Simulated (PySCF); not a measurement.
**One shape, several levels: quartet AlBrF**

Wanted: a comparison of 5 runs (U-r2SCAN/STO-6G, U-wB97X-V/STO-6G, UB2PLYP/STO-6G, UB3LYP/STO-6G, UM06-2X/STO-6G) of quartet AlBrF. The job is set up through a Python script.

Program for the calculation: PySCF 2.14.0.

14 further runs of the same task are left out: 9 for a known fault of the program, 5 set aside as unsound or not needed.

## Step 1: The system as given

AlBrF: 3 atoms, total charge 0, spin state quartet. As SMILES of the parent species, `[F][Al][Br]`. The shape is that of a PBE0-D4/def2-TZVP optimisation. That shape belongs to the parent species and isn't relaxed for this state.

Bond lengths: F1–Al2 1.648 Å, Al2–Br3 2.266 Å. Angles: F1–Al2–Br3 118.9°.

## Step 2: The energy at U-r2SCAN/STO-6G (run 1)

Contents of job.py:

```python
from pyscf import gto, dft

system = gto.M(
    atom='''
F     -2.116493     1.921096    -0.964705
Al    -0.831479    -0.884770    -0.545753
Br     2.927186    -1.158780     1.485703
''',
    basis='sto-6g',
    spin=3,
    unit='bohr',
    verbose=3,
    max_memory=1860,
)

mf = dft.UKS(system, xc='r2scan')
mf.conv_tol = 1e-10
mf.grids.level = 5
mf.kernel()
if not mf.converged:
    mf = mf.newton().run(mf.mo_coeff, mf.mo_occ)

e_final = mf.e_tot
print('E = %.10f Eh' % e_final)
```

On the command line:

```
OMP_NUM_THREADS=1 python job.py
```

Output:

```text
WARN: HOMO -0.0530622362769907 >= LUMO -0.56014083673018

WARN: HOMO 0.0891760637589371 >= LUMO -0.0175629940006229

WARN: HOMO 0.122092818513315 >= LUMO -0.115765540318218

WARN: HOMO 0.128872353393967 >= LUMO -0.129422483544217

WARN: HOMO 0.144670034228487 >= LUMO -0.134525637852314

WARN: HOMO 0.140770781113195 >= LUMO -0.142624587318859

WARN: HOMO 0.141184741476677 >= LUMO -0.141338790960403

WARN: HOMO 0.149684014119019 >= LUMO -0.116347102367081

WARN: HOMO 0.148203264375637 >= LUMO -0.124743748113657

WARN: HOMO 0.148384516423055 >= LUMO -0.123915731382899

WARN: HOMO 0.143172043128836 >= LUMO -0.147193158834085

WARN: HOMO 0.131934044918429 >= LUMO -0.132730941564206

WARN: HOMO 0.141863549296638 >= LUMO -0.138692626515553

WARN: HOMO 0.141721150551512 >= LUMO -0.136681482385227

WARN: HOMO 0.137896941829265 >= LUMO -0.143567676800861

WARN: HOMO 0.141468858908595 >= LUMO -0.143741446728028

WARN: HOMO 0.140965390094069 >= LUMO -0.147281944915024

WARN: HOMO 0.146394940442007 >= LUMO -0.139882450408207

WARN: HOMO 0.145865458856473 >= LUMO -0.138350632539628

WARN: HOMO 0.151708436465265 >= LUMO -0.119620215024141

WARN: HOMO 0.142659049904084 >= LUMO -0.145606838215076

WARN: HOMO 0.140497434318216 >= LUMO -0.150587863669328

WARN: HOMO 0.142240298155758 >= LUMO -0.156756711065839

WARN: HOMO 0.140873189471809 >= LUMO -0.157835095209998

WARN: HOMO 0.141018111809809 >= LUMO -0.158627650375608

WARN: HOMO 0.140995797472586 >= LUMO -0.158597653663125

WARN: HOMO 0.141030055440736 >= LUMO -0.158551548712123

WARN: HOMO 0.141040058503204 >= LUMO -0.158541571263974

WARN: HOMO 0.141041093943592 >= LUMO -0.158559499659829

WARN: HOMO 0.141041986189068 >= LUMO -0.158558091015574

WARN: HOMO 0.141042539218684 >= LUMO -0.158556692406379

WARN: HOMO 0.141042866889337 >= LUMO -0.158556449313786

WARN: HOMO 0.141043137403803 >= LUMO -0.158556316950099

WARN: HOMO 0.141043137772618 >= LUMO -0.158556342746048

WARN: HOMO 0.141043130330706 >= LUMO -0.158556350802745

converged SCF energy = -2901.67958869125  <S^2> = 3.7505292  2S+1 = 4.0002646
E = -2901.6795886912 Eh
```

It took 34 s on 1 thread of Intel Xeon Platinum 8259CL at 2.50GHz (Skylake/Cascade Lake), shared host; peak memory 0.27 GiB.

## Step 3: The energy at U-wB97X-V/STO-6G (run 2)

Contents of job.py:

```python
from pyscf import gto, dft

molecule = gto.M(
    atom='''
F     -2.116493     1.921096    -0.964705
Al    -0.831479    -0.884770    -0.545753
Br     2.927186    -1.158780     1.485703
''',
    spin=3,
    max_memory=1860,
    charge=0,
    unit='bohr',
    verbose=3,
    basis='sto-6g',
)

calc0 = dft.UKS(molecule)
calc0.xc = 'wb97x-v'
calc0.nlcgrids.level = 1
calc0.grids.level = 5
calc0.conv_tol = 1e-10
calc0.kernel()
if not calc0.converged:
    calc0 = calc0.newton().run(calc0.mo_coeff, calc0.mo_occ)

energy = calc0.e_tot
print('E(%s) = %.9f' % ('WB97X-V', energy))
```

On the command line:

```
OMP_NUM_THREADS=1 python job.py
```

Output:

```text
WARN: HOMO 0.0462214761220773 >= LUMO -0.646130471156165

WARN: HOMO -0.00852703654007148 >= LUMO -0.0733306709285766

WARN: HOMO 0.0194412365740857 >= LUMO -0.0573565192910559

WARN: HOMO 0.0241180213756156 >= LUMO -0.074173480332299

WARN: HOMO 0.0224729971423804 >= LUMO -0.071882025924387

WARN: HOMO 0.0230019795883906 >= LUMO -0.0717627581949617

WARN: HOMO 0.0233680468135143 >= LUMO -0.0715854292193685

WARN: HOMO 0.0236875031539139 >= LUMO -0.0713055191951815

WARN: HOMO 0.0237866059564227 >= LUMO -0.0712782490019276

WARN: HOMO 0.0238044467066112 >= LUMO -0.0712206546833335

WARN: HOMO 0.0237968476955172 >= LUMO -0.0712532206078257

WARN: HOMO 0.0237863462352718 >= LUMO -0.0712530189578504

WARN: HOMO 0.0237848794534554 >= LUMO -0.0712507913696192

WARN: HOMO 0.0237799466006693 >= LUMO -0.0712540939118396

WARN: HOMO 0.0237794743221856 >= LUMO -0.0712541071398587

WARN: HOMO 0.0237795220209082 >= LUMO -0.0712540736490692

converged SCF energy = -2901.34944514608  <S^2> = 3.7532667  2S+1 = 4.001633
E(WB97X-V) = -2901.349445146
```

Run time: 62 s. Hardware: 1 thread of Intel Xeon Platinum 8259CL at 2.50GHz (Skylake/Cascade Lake), shared host; peak memory 0.26 GiB.

Run 3 isn't shown in full; the table further down has it.

## Step 4: The energy at UB3LYP/STO-6G (run 4)

Contents of mol.xyz:

```xyz
3
AlBrF
F     -1.120000     1.016600    -0.510500
Al    -0.440000    -0.468200    -0.288800
Br     1.549000    -0.613200     0.786200
```

Contents of calc.py:

```python
from pyscf import gto, dft

mol = gto.M(
    atom='mol.xyz',
    verbose=3,
    charge=0,
    basis='sto-6g',
    spin=3,
    max_memory=1860,
)

ks = dft.UKS(mol)
ks.xc = 'b3lyp'
ks.conv_tol = 1e-10
ks.grids.level = 5
ks.kernel()
if not ks.converged:
    ks = ks.newton().run(ks.mo_coeff, ks.mo_occ)

e_final = ks.e_tot
print('Final energy', e_final)
```

On the command line:

```
OMP_NUM_THREADS=1 python calc.py
```

Output:

```text
WARN: HOMO -0.0347780793564288 >= LUMO -0.585425743788301

WARN: HOMO 0.072630193243074 >= LUMO -0.0844484068974575

WARN: HOMO 0.10658263906697 >= LUMO -0.116635831573712

WARN: HOMO 0.121303749474114 >= LUMO -0.140756476124762

WARN: HOMO 0.120396042515807 >= LUMO -0.139020948991318

WARN: HOMO 0.12067421982242 >= LUMO -0.138921640833727

WARN: HOMO 0.122192427963776 >= LUMO -0.137684374855198

WARN: HOMO 0.121806349386956 >= LUMO -0.137790199060029

WARN: HOMO 0.121684150488158 >= LUMO -0.137899273875565

WARN: HOMO 0.121675889309478 >= LUMO -0.1378989039786

WARN: HOMO 0.121684339960358 >= LUMO -0.137894485894691

WARN: HOMO 0.12168355306047 >= LUMO -0.137895093635433

WARN: HOMO 0.121683487985222 >= LUMO -0.137895127346584

WARN: HOMO 0.121683487048888 >= LUMO -0.137895122173703

converged SCF energy = -2901.58789306517  <S^2> = 3.7511601  2S+1 = 4.00058
Final energy -2901.587893065174
```

Run time: 12 s. Hardware: 1 thread of Intel Xeon Platinum 8259CL at 2.50GHz (Skylake/Cascade Lake), shared host; peak memory 0.26 GiB.

## Step 5: The energy at UM06-2X/STO-6G (run 5)

Contents of run.py:

```python
from pyscf import gto, dft

mol = gto.M(
    atom='F -1.120000 1.016600 -0.510500; Al -0.440000 -0.468200 -0.288800; Br 1.549000 -0.613200 0.786200',
    verbose=3,
    max_memory=1860,
    spin=3,
    basis='sto-6g',
)

ks = dft.UKS(mol)
ks.xc = 'm06-2x'
ks.conv_tol = 1e-10
ks.grids.level = 5
ks.kernel()
if not ks.converged:
    ks = ks.newton().run(ks.mo_coeff, ks.mo_occ)

e_tot = ks.e_tot
print('Final energy', e_tot)
```

On the command line:

```
OMP_NUM_THREADS=1 python run.py
```

Output:

```text
WARN: HOMO 0.00523654859537948 >= LUMO -0.629883879163818

WARN: HOMO 0.0977500725289713 >= LUMO -0.0256071536797066

WARN: HOMO 0.0671891374099522 >= LUMO -0.115729001874669

WARN: HOMO 0.0742831368750592 >= LUMO -0.106304163749554

WARN: HOMO 0.071174825926836 >= LUMO -0.106409589373706

WARN: HOMO 0.0667408289306607 >= LUMO -0.108782954687333

WARN: HOMO 0.0647528111926623 >= LUMO -0.109972405404497

WARN: HOMO 0.064151621752403 >= LUMO -0.10984589448152

WARN: HOMO 0.0640286268997875 >= LUMO -0.109974938227607

WARN: HOMO 0.0641297341468078 >= LUMO -0.109983016899077

WARN: HOMO 0.064128152425777 >= LUMO -0.109957253163887

WARN: HOMO 0.0641472268866398 >= LUMO -0.109964659232191

WARN: HOMO 0.0641398662682456 >= LUMO -0.109963128061711

WARN: HOMO 0.064141877326973 >= LUMO -0.109961837058277

WARN: HOMO 0.0641418535234551 >= LUMO -0.109961854151522

WARN: HOMO 0.0641419489442297 >= LUMO -0.10996192221248

WARN: HOMO 0.0641417434986624 >= LUMO -0.109961656447804

WARN: HOMO 0.0641419774318647 >= LUMO -0.109961906065102

WARN: HOMO 0.0641417717313216 >= LUMO -0.109962037227428

WARN: HOMO 0.0641419280777055 >= LUMO -0.109961528933425

WARN: HOMO 0.0641417417657546 >= LUMO -0.109961996539711

WARN: HOMO 0.0641418200178198 >= LUMO -0.109961806658048

converged SCF energy = -2901.53131617242  <S^2> = 3.7529125  2S+1 = 4.001456
Final energy -2901.5313161724152
```

It took 23 s on 1 thread of Intel Xeon Platinum 8259CL at 2.50GHz (Skylake/Cascade Lake), shared host; peak memory 0.26 GiB.

## Step 6: Overview of the runs

| run | level | nlc grid | frozen core orbitals | energy (Eh) | dipole moment (D) | ⟨S²⟩ | wall time |
| --- | --- | --- | --- | --- | --- | --- | --- |
| 1 | U-r2SCAN/STO-6G | – | – | -2901.679589 | 0.82 | 3.751 | 34 s |
| 2 | U-wB97X-V/STO-6G | 1 | – | -2901.349445 | 0.87 | 3.753 | 62 s |
| 3 | UB2PLYP/STO-6G | – | 15 | -2901.007492 | 1.96 | 3.756 | 13 s |
| 4 | UB3LYP/STO-6G | – | – | -2901.587893 | 0.75 | 3.751 | 12 s |
| 5 | UM06-2X/STO-6G | – | – | -2901.531316 | 0.97 | 3.753 | 23 s |

## Step 7: Summary of results

```
            quantity           value
 run 5: total energy  -2901.53132 Eh
run 5: dipole moment          0.97 D
         run 5: ⟨S²⟩           3.753
```

The dipole moment (its size) runs from 0.75 D (UB3LYP/STO-6G) to 1.96 D (UB2PLYP/STO-6G). A double hybrid's value is that of its SCF part. Totals of different functionals can't be ranked against each other. In runs 1, 2, 3, 4, 5 the basis is minimal, so the values are rough. All runs together took 2.4 min, the longest 62 s.
